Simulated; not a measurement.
# Zr8BrO15: the cost of one run

Program: an electronic-structure code. Level of theory: DFT, PBE, plane-wave PAW, default files, scalar-relativistic, as far as a step names no other. These are calculated values, not measurements.

1 further run of the same task is left out (it didn't finish).

**1. The structure to begin with**

Symmetry: P1, No. 1, triclinic system. Conventional cell: a = 6.791 Å, b = 7.319 Å, c = 7.319 Å, α = 90.59°, β = 116.46°, γ = 116.46°. Around Zr (site symmetry 1) lie 7 O at 2.05 to 2.27 Å. Zr (site symmetry 1) has 6 O at 2.05 to 2.27 Å and 1 Br at 2.15 Å as nearest neighbours. Zr (site symmetry 1) is surrounded by 6 O at 2.05 to 2.27 Å and 1 Br at 2.17 Å. Around Zr (site symmetry 1) lie 6 O at 2.05 to 2.24 Å and 1 Br at 2.27 Å. Zr (site symmetry 1) has 6 O at 2.05 to 2.27 Å and 1 Br at 2.24 Å as nearest neighbours. Only part of the 24 independent sites is listed.

As a file:

```xyz
24
Lattice="-0.8478 5.2023 5.2552 4.3009 0.0000 5.2552 5.1487 5.2023 0.0000" Properties=species:S:1:pos:R:3 pbc="T T T"
Zr    0.3971    5.4088    6.3535
Zr    5.5458    5.4088    6.3535
Zr    3.4799    2.8077    1.5293
Zr    7.7809    8.0100    6.7844
Zr    3.0560    4.9958    4.1568
Zr    8.2047    4.9958    4.1568
Zr    0.8210    2.3946    3.7259
Zr    5.1219    7.5969    8.9811
Br    1.9055    3.9324    2.5183
O     6.2065    9.1347    7.7734
O     1.9715    6.5336    5.3645
O     7.1202    6.5336    5.3645
O     2.3954    1.2699    2.7369
O     6.6964    6.4722    7.9920
O     1.4816    3.8710    5.1459
O     6.6303    3.8710    5.1459
O     0.0637    1.7246    1.8199
O     4.3647    6.9269    7.0750
O     4.6611    4.3257    0.8077
O     3.8133    4.3257    6.0629
O     4.2372    3.4777    3.4353
O     8.5381    8.6800    8.6905
O     4.7886    6.0789    4.4474
O     3.9408    6.0789    9.7026
```

Atom 9 of the input is the impurity.

**2. First run, atoms as given**

input.yaml reads:

```yaml
crystal:
  lattice:
    - [-0.8477618041, 5.2023, 5.2551587544]
    - [4.3009381959, 0.0, 5.2551587544]
    - [5.1487, 5.2023, 0.0]
  atoms:
    - { symbol: Zr, position: [0.98625, 0.22275, 0.05345] }
    - { symbol: Zr, position: [0.48625, 0.72275, 0.55345] }
    - { symbol: Zr, position: [0.05345, 0.23755, 0.48625] }
    - { symbol: Zr, position: [0.55345, 0.73755, 0.98625] }
    - { symbol: Zr, position: [0.51375, 0.27725, 0.44655] }
    - { symbol: Zr, position: [0.01375, 0.77725, 0.94655] }
    - { symbol: Zr, position: [0.44655, 0.26245, 0.01375] }
    - { symbol: Zr, position: [0.94655, 0.76245, 0.51375] }
    - { symbol: Br, position: [0.39305, 0.08615, 0.36285] }
    - { symbol: O, position: [0.89305, 0.58615, 0.86285] }
    - { symbol: O, position: [0.86285, 0.15795, 0.39305] }
    - { symbol: O, position: [0.36285, 0.65795, 0.89305] }
    - { symbol: O, position: [0.10695, 0.41385, 0.13715] }
    - { symbol: O, position: [0.60695, 0.91385, 0.63715] }
    - { symbol: O, position: [0.63715, 0.34205, 0.10695] }
    - { symbol: O, position: [0.13715, 0.84205, 0.60695] }
    - { symbol: O, position: [0.3042, 0.0421, 0.0273] }
    - { symbol: O, position: [0.8042, 0.5421, 0.5273] }
    - { symbol: O, position: [0.0273, 0.1264, 0.8042] }
    - { symbol: O, position: [0.5273, 0.6264, 0.3042] }
    - { symbol: O, position: [0.1958, 0.4579, 0.4727] }
    - { symbol: O, position: [0.6958, 0.9579, 0.9727] }
    - { symbol: O, position: [0.4727, 0.3736, 0.6958] }
    - { symbol: O, position: [0.9727, 0.8736, 0.1958] }
total_charge: 1
kpoints:
  mp_grid: { grid: [3, 3, 3] }
scf:
  occupations: { method: fermi_dirac, width: 0.01 }
hamiltonian:
  xc: pbe
  pseudopotentials: { kind: paw }
output:
  forces: true
  stress: true
  populations: true
  efg:
    quadrupole_moments_barn: { Zr: -0.176, Br: 0.2579, O: -0.02558 }
    contact_densities: true
  write_density: true
  write_potential: true
  elf: true
  volumetric_format: npy
```

Started as:

```console
> dft run input.yaml --threads 1 --pin off --max-ram 3072MiB --backend cpu --events-out ev --progress --plain --runs-dir out
```

What time and memory should one allow on 1 thread of an Arm CPU, shared host?

About 1.8 min, with a peak of 0.72 GiB.
